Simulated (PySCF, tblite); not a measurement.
# C6H8GeO2: geometry, infrared bands and NMR shifts

Wanted: the infrared bands and NMR shifts of C6H8GeO2 (`C[C](=O)[GeH2][c]1ccco1`), by calculation.

The runs use tblite 0.8.0 and PySCF 2.14.0, with density-fitted response routines of our own; the level of theory stands in each step. All values are computed, except where a source is named. Atoms are numbered from 0 throughout.

**1. Starting geometry**

17 atoms, charge 0, multiplicity 1; geometry from: force field or distance geometry start.

Bonds of the start (Å): C0–C1 1.48, C1–O2 1.23, C1–Ge3 1.91, Ge3–C4 1.92, C4–C5 1.38, C5–C6 1.39, C6–C7 1.39, C7–O8 1.31, O8–C4 1.32, C0–H9 1.13, C0–H10 1.11, C0–H11 1.11, Ge3–H12 1.54, Ge3–H13 1.56, C5–H14 1.08, C6–H15 1.08, C7–H16 1.07.

**2. Optimising the geometry with GFN2-xTB**

Job settings and geometry (Å):

```
{"job": {"kind": "relax", "xc": "GFN2-xTB", "basis": "xTB"}, "charge": 0, "multiplicity": 1}
C     -3.277500    -0.005800    -0.228100
C     -1.900200    -0.384600     0.165900
O     -1.592000    -1.570800     0.302000
Ge    -0.649500     1.023000     0.467800
C      1.130300     0.298000     0.524800
C      1.613700    -0.855900    -0.064800
C      2.965400    -0.916000     0.259100
C      3.230300     0.209900     1.029900
O      2.123600     0.892100     1.152600
H     -4.038500    -0.598700     0.356100
H     -3.502300    -0.216200    -1.294600
H     -3.428400     1.082900    -0.058100
H     -0.739000     2.135100    -0.592800
H     -0.876800     1.730700     1.843500
H      1.061500    -1.574200    -0.658300
H      3.677000    -1.684100    -0.003300
H      4.195400     0.446500     1.438100
```

Run with:

```
$ OMP_NUM_THREADS=1 python probes_run.py task.json out
```

This one command runs all jobs of the session in turn.

The log of the run:

```text
step      E/eV     max force
  0    -732.51635    2.982
  1    -732.74807    2.802
  2    -732.80836    1.074
  3    -732.83195    0.388
  4    -732.84093    0.336
  5    -732.84986    0.425
  6    -732.85997    0.295
  7    -732.86456    0.176
  8    -732.86662    0.101
  9    -732.86809    0.127
 10    -732.86918    0.098
 11    -732.86987    0.075
 12    -732.87044    0.082
 13    -732.87110    0.094
 14    -732.87194    0.100
 15    -732.87281    0.094
 16    -732.87347    0.057
 17    -732.87391    0.055
 18    -732.87428    0.052
 19    -732.87470    0.060
 20    -732.87523    0.058
 21    -732.87584    0.076
 22    -732.87646    0.088
 23    -732.87708    0.096
 24    -732.87773    0.084
 25    -732.87836    0.070
 26    -732.87890    0.059
 27    -732.87937    0.061
 28    -732.87982    0.061
 29    -732.88029    0.068
 30    -732.88076    0.063
 31    -732.88124    0.057
 32    -732.88180    0.069
 33    -732.88249    0.078
 34    -732.88327    0.080
 35    -732.88403    0.074
 36    -732.88475    0.066
 37    -732.88552    0.069
 38    -732.88653    0.072
 39    -732.88777    0.086
 40    -732.88888    0.088
 41    -732.88982    0.077
 42    -732.89065    0.111
 43    -732.89128    0.076
 44    -732.89189    0.058
 45    -732.89281    0.059
 46    -732.89351    0.065
 47    -732.89453    0.080
 48    -732.89554    0.076
 49    -732.89666    0.066
 50    -732.89759    0.048
 51    -732.89828    0.062
 52    -732.89902    0.066
 53    -732.89953    0.091
 54    -732.90026    0.055
 55    -732.90065    0.051
 56    -732.90105    0.051
 57    -732.90154    0.066
 58    -732.90225    0.077
 59    -732.90280    0.055
 60    -732.90315    0.042
 61    -732.90339    0.048
 62    -732.90367    0.057
 63    -732.90398    0.058
 64    -732.90425    0.037
 65    -732.90448    0.034
 66    -732.90473    0.042
 67    -732.90500    0.050
 68    -732.90529    0.041
 69    -732.90554    0.045
 70    -732.90577    0.046
 71    -732.90600    0.036
 72    -732.90623    0.041
 73    -732.90639    0.033
 74    -732.90655    0.037
 75    -732.90670    0.053
 76    -732.90686    0.052
 77    -732.90701    0.033
 78    -732.90715    0.032
 79    -732.90726    0.024
 80    -732.90734    0.023
 81    -732.90740    0.019
 82    -732.90746    0.024
 83    -732.90755    0.029
 84    -732.90768    0.041
 85    -732.90786    0.046
 86    -732.90805    0.039
 87    -732.90824    0.032
 88    -732.90838    0.032
 89    -732.90849    0.027
 90    -732.90858    0.027
 91    -732.90868    0.031
 92    -732.90878    0.029
 93    -732.90887    0.025
 94    -732.90896    0.021
 95    -732.90903    0.022
 96    -732.90910    0.023
 97    -732.90917    0.021
 98    -732.90925    0.023
 99    -732.90935    0.024
100    -732.90949    0.029
101    -732.90965    0.038
102    -732.90985    0.037
103    -732.91004    0.040
104    -732.91022    0.039
105    -732.91040    0.032
106    -732.91057    0.025
107    -732.91069    0.036
108    -732.91070    0.031
109    -732.91080    0.014
110    -732.91083    0.011
111    -732.91086    0.012
112    -732.91088    0.013
113    -732.91090    0.013
114    -732.91091    0.012
115    -732.91094    0.012
116    -732.91097    0.014
117    -732.91099    0.008
```

The steps of the relaxation: (not every step is listed)

```
step  energy from step 0 (eV)  largest force (eV/Å)
   0                   0.0000                2.9815
   1                  -0.2317                2.8019
   2                  -0.2920                1.0742
   3                  -0.3156                0.3875
   4                  -0.3246                0.3362
   5                  -0.3335                0.4249
   6                  -0.3436                0.2950
   7                  -0.3482                0.1757
   8                  -0.3503                0.1007
  18                  -0.3579                0.0519
  28                  -0.3635                0.0610
  38                  -0.3702                0.0724
  48                  -0.3792                0.0760
  58                  -0.3859                0.0773
  68                  -0.3889                0.0410
  78                  -0.3908                0.0320
  88                  -0.3920                0.0321
  98                  -0.3929                0.0228
 108                  -0.3944                0.0314
 112                  -0.3945                0.0132
 113                  -0.3945                0.0128
 114                  -0.3946                0.0124
 115                  -0.3946                0.0122
 116                  -0.3946                0.0145
 117                  -0.3946                0.0079
```

Close pairs (by a distance rule), those that changed most:

```
   bond  before (Å)  after (Å)  change (Å)
 C1–Ge3       1.907      2.019      +0.112
Ge3–H13       1.564      1.504      -0.059
  C0–H9       1.128      1.088      -0.040
  C4–O8       1.317      1.356      +0.039
  C7–O8       1.306      1.339      +0.033
  C1–O2       1.233      1.202      -0.031
  C6–C7       1.390      1.361      -0.029
Ge3–H12       1.539      1.513      -0.027
```

The next job starts from the end point, and lists it.

**3. Vibrational analysis with GFN2-xTB**

Job settings and geometry (Å):

```
{"job": {"kind": "ir", "xc": "GFN2-xTB", "basis": "xTB"}, "charge": 0, "multiplicity": 1}
C     -3.384285     0.032887    -0.174458
C     -2.014003    -0.427025     0.213201
O     -1.728062    -1.577414     0.413276
Ge    -0.601960     1.004177     0.394111
C      1.155702     0.205673     0.422246
C      1.690661    -0.959505    -0.049365
C      3.056333    -0.947562     0.313065
C      3.254325     0.222229     0.978971
O      2.116917     0.925660     1.051441
H     -4.092611    -0.792757    -0.190759
H     -3.324523     0.491844    -1.160434
H     -3.710745     0.798850     0.527354
H     -0.735399     2.014686    -0.723397
H     -0.765348     1.805792     1.656728
H      1.162856    -1.728973    -0.576480
H      3.786222    -1.704206     0.108682
H      4.126922     0.647675     1.435370
```

The log of the run:

```text
mode    cm-1     km/mol
  1     -10.7      0.71
  2      14.1      4.59
  3      51.6      1.76
  4     113.6      0.95
  5     148.0      0.73
  6     174.3      1.02
  7     241.6      4.64
  8     285.4     18.89
  9     343.5     22.84
 10     349.0     24.54
 11     468.8     37.96
 12     553.9    120.84
 13     579.1      1.79
 14     588.8      2.56
 15     633.4     20.63
 16     658.1    273.46
 17     771.1     11.71
 18     819.1      7.20
 19     841.0    194.00
 20     847.9      1.73
 21     858.5      0.48
 22     889.6      2.50
 23     956.8      2.24
 24     970.6      4.07
 25    1034.0     39.60
 26    1078.8      5.50
 27    1107.5     95.74
 28    1110.2     17.36
 29    1167.7     38.16
 30    1212.1      5.66
 31    1353.8     35.53
 32    1362.4      3.13
 33    1432.1     17.14
 34    1436.7     11.48
 35    1440.4     17.53
 36    1555.9      7.63
 37    1749.1    264.28
 38    1901.3    330.84
 39    1982.4    432.59
 40    3005.2      7.97
 41    3012.0      3.13
 42    3033.5     22.83
 43    3159.4      4.78
 44    3169.3     12.22
 45    3183.6     19.60
```

The strongest bands and the atoms that carry them (share of the mass-weighted mode):

```
cm⁻¹  km/mol                               atoms
 554   120.8  C1 29 %, O2 20 %, H9 16 %, C0 13 %
 658   273.5                  H12 53 %, H13 20 %
 841   194.0                  H13 47 %, H12 46 %
1034    39.6         H14 47 %, H15 23 %, O8 11 %
1108    95.7           C1 44 %, H9 27 %, C0 20 %
1749   264.3                    C1 59 %, O2 39 %
1901   330.8                  H12 85 %, H13 14 %
1982   432.6                  H13 85 %, H12 13 %
```

**4. Nuclear shieldings: PBE0/pcSseg-1**

The job, as its differences from that of step 3:

```diff
@@ -1,2 +1,2 @@
-{"job": {"kind": "ir", "xc": "GFN2-xTB", "basis": "xTB"}, "charge": 0, "multiplicity": 1}
+{"job": {"kind": "nmr", "xc": "PBE0", "basis": "pcSseg-1"}, "charge": 0, "multiplicity": 1}
 C     -3.384285     0.032887    -0.174458
```

Method: GIAO PBE0/pcSseg-1 NMR shielding, non-relativistic, gas phase.

The log of the run:

```text
coarse grid: 68632 points
cycle   1  E = -2459.7110946466  dE =  9.409e-01  |g| = 1.193e+00  |ddm| = 4.044e+00
cycle   2  E = -2459.1399665001  dE =  5.711e-01  |g| = 2.045e+00  |ddm| = 2.444e+00
cycle   3  E = -2459.8644079466  dE = -7.244e-01  |g| = 4.393e-01  |ddm| = 2.078e+00
cycle   4  E = -2459.8976648213  dE = -3.326e-02  |g| = 1.111e-01  |ddm| = 3.378e-01
cycle   5  E = -2459.8993254823  dE = -1.661e-03  |g| = 3.180e-02  |ddm| = 8.735e-02
cycle   6  E = -2459.8994883057  dE = -1.628e-04  |g| = 1.315e-02  |ddm| = 2.520e-02
cycle   7  E = -2459.8995171984  dE = -2.889e-05  |g| = 3.556e-03  |ddm| = 1.128e-02
cycle   8  E = -2459.8995197271  dE = -2.529e-06  |g| = 1.378e-03  |ddm| = 3.663e-03
final grid: 145680 points
cycle   9  E = -2459.8995270368  dE =  9.375e-07  |g| = 2.499e-03  |ddm| = 3.823e-03
cycle  10  E = -2459.8995229540  dE =  4.083e-06  |g| = 4.967e-03  |ddm| = 6.068e-03
cycle  11  E = -2459.8995284456  dE = -5.492e-06  |g| = 3.915e-04  |ddm| = 4.029e-03
cycle  12  E = -2459.8995284738  dE = -2.823e-08  |g| = 3.863e-05  |ddm| = 2.411e-04
cycle  13  E = -2459.8995284742  dE = -3.133e-10  |g| = 1.311e-05  |ddm| = 4.329e-05
converged SCF energy = -2459.8995284742

GIAO shielding tensors (ppm)
atom      isotropic    diamagn.    paramagn.     s11        s22        s33       span
  0 C      144.950     252.800    -107.851    111.309    131.022    192.518     81.208
  1 C      -47.164     253.992    -301.156   -123.164   -107.106     88.778    211.942
  2 O     -485.953     404.272    -890.225  -1292.232   -484.666    319.040   1611.272
  3 Ge    1570.175    2756.451   -1186.276   1470.859   1557.358   1682.309    211.450
  4 C       36.126     260.912    -224.786    -34.122     38.557    103.943    138.065
  5 C       56.918     253.460    -196.541    -44.225     56.864    158.116    202.341
  6 C       69.888     258.439    -188.551    -18.463     64.627    163.500    181.963
  7 C       34.284     251.081    -216.797    -44.198     37.829    109.221    153.419
  8 O       15.979     399.971    -383.992   -123.588    -80.882    252.406    375.994
  9 H       29.287      27.269       2.018     26.260     26.854     34.748      8.489
 10 H       29.019      29.537      -0.517     26.271     29.234     31.554      5.283
 11 H       29.045      28.478       0.567     25.956     29.828     31.352      5.396
 12 H       26.730      30.305      -3.575     20.115     22.824     37.249     17.134
 13 H       26.912      29.861      -2.949     19.752     23.554     37.431     17.678
 14 H       24.527      34.392      -9.865     21.800     23.777     28.003      6.203
 15 H       24.984      31.166      -6.183     23.052     25.684     26.214      3.162
 16 H       23.909      28.814      -4.905     21.036     24.658     26.032      4.995
```

Run time: 81 s. Hardware: 1 thread of Arm Neoverse N1, shared host; peak memory 0.97 GiB.

The references, computed at this level on geometries of the same kind, shield at (ppm): 1H TMS 31.72, 13C TMS 186.9, 17O H2O 336.1, 73Ge GeMe4 1331. Their shielding less the atom's gives the shift. The references are single molecules in the gas phase, so shifts against H2O, NH3, PH3, H3PO4 or CFCl3 are not on the usual liquid scales and can be off by tens of ppm. Atoms listed in one row are averaged.

```
       atoms                                          environment  σ (ppm)  δ (ppm)
          C1                                      carbonyl carbon    -47.2    234.1
          C7                  aromatic CH next to the ring oxygen     34.3    152.6
          C4  substituted aromatic carbon next to the ring oxygen     36.1    150.8
          C5                                          aromatic CH     56.9    130.0
          C6                                          aromatic CH     69.9    117.0
          C0                        methyl carbon α to a carbonyl    144.9     42.0
         H16   hydrogen on an aromatic CH next to the ring oxygen    23.91     7.81
         H14                           hydrogen on an aromatic CH    24.53     7.19
         H15                           hydrogen on an aromatic CH    24.98     6.73
    H12, H13                hydrogen on a germanium bonded to 2 C    26.82     4.90
H9, H10, H11          hydrogen on a methyl carbon α to a carbonyl    29.12     2.60
          O2                                      carbonyl oxygen   -486.0    822.0
          O8                                 aromatic ring oxygen     16.0    320.1
         Ge3                         germanium bonded to 2 C, 2 H     1570     -239
```

The run also stored atomic charges by several schemes (e):

```
atoms  Mulliken    IAO  Hirshfeld  ESP fit
   C0     -0.24  -0.47      -0.12    -0.54
   C1     -0.06   0.20       0.10     0.65
   O2     -0.33  -0.37      -0.22    -0.48
  Ge3      0.55   0.55       0.31    -0.12
   C4     -0.13  -0.09      -0.04     0.23
   C5     -0.11  -0.20      -0.08    -0.32
   C6     -0.17  -0.22      -0.09    -0.21
   C7      0.16   0.01       0.01    -0.12
   O8     -0.38  -0.23      -0.06    -0.12
```

Mayer bond orders: C0–C1 0.98, C1–O2 1.96, C1–Ge3 0.80, Ge3–C4 0.84, C4–C5 1.56, C5–C6 1.27, C6–C7 1.59, C7–O8 1.10, O8–C4 1.00.

Ring of atoms C4, C5, C6, C7, O8: NICS(0) -11.9, NICS(1) -10.9, NICS(1)zz -27.8 ppm (means of both faces).

**5. Outcome**

```
                                                              quantity                                        value
                             strongest single infrared mode (GFN2-xTB)                        1982 cm⁻¹, 433 km/mol
                                          zero-point energy (GFN2-xTB)                                73.8 kcal/mol
                                13C shifts against TMS (PBE0/pcSseg-1)  234.1, 152.6, 150.8, 130.0, 117.0, 42.0 ppm
1H shifts against TMS (PBE0/pcSseg-1, means over atoms taken as alike)             7.81, 7.19, 6.73, 4.90, 2.60 ppm
                                17O shifts against H2O (PBE0/pcSseg-1)                             822.0, 320.1 ppm
                             73Ge shifts against GeMe4 (PBE0/pcSseg-1)                                     -239 ppm
```

What this shows: Over 117 steps the energy fell by 0.395 eV; of the close pairs, C1–Ge3 changed most, 1.907 to 2.019 Å. The lowest mode is slightly imaginary (11i cm⁻¹), a soft motion within the noise of the Hessian, so the minimum is not strictly shown. The strongest single mode, at 1982 cm⁻¹, moves mainly H13. GFN2-xTB is a fitted tight-binding method: band positions and strengths are rough. Its intensities can rank the bands wrongly. At PBE0/pcSseg-1: The largest span, 1611 ppm, is at O2, where the paramagnetic term is -890 ppm. NICS(1)zz of -28 ppm above the planar ring from C4 marks a diatropic (aromatic) ring current. Spin-orbit coupling is left out, which matters for shieldings and couplings at and beside the heavy atoms.
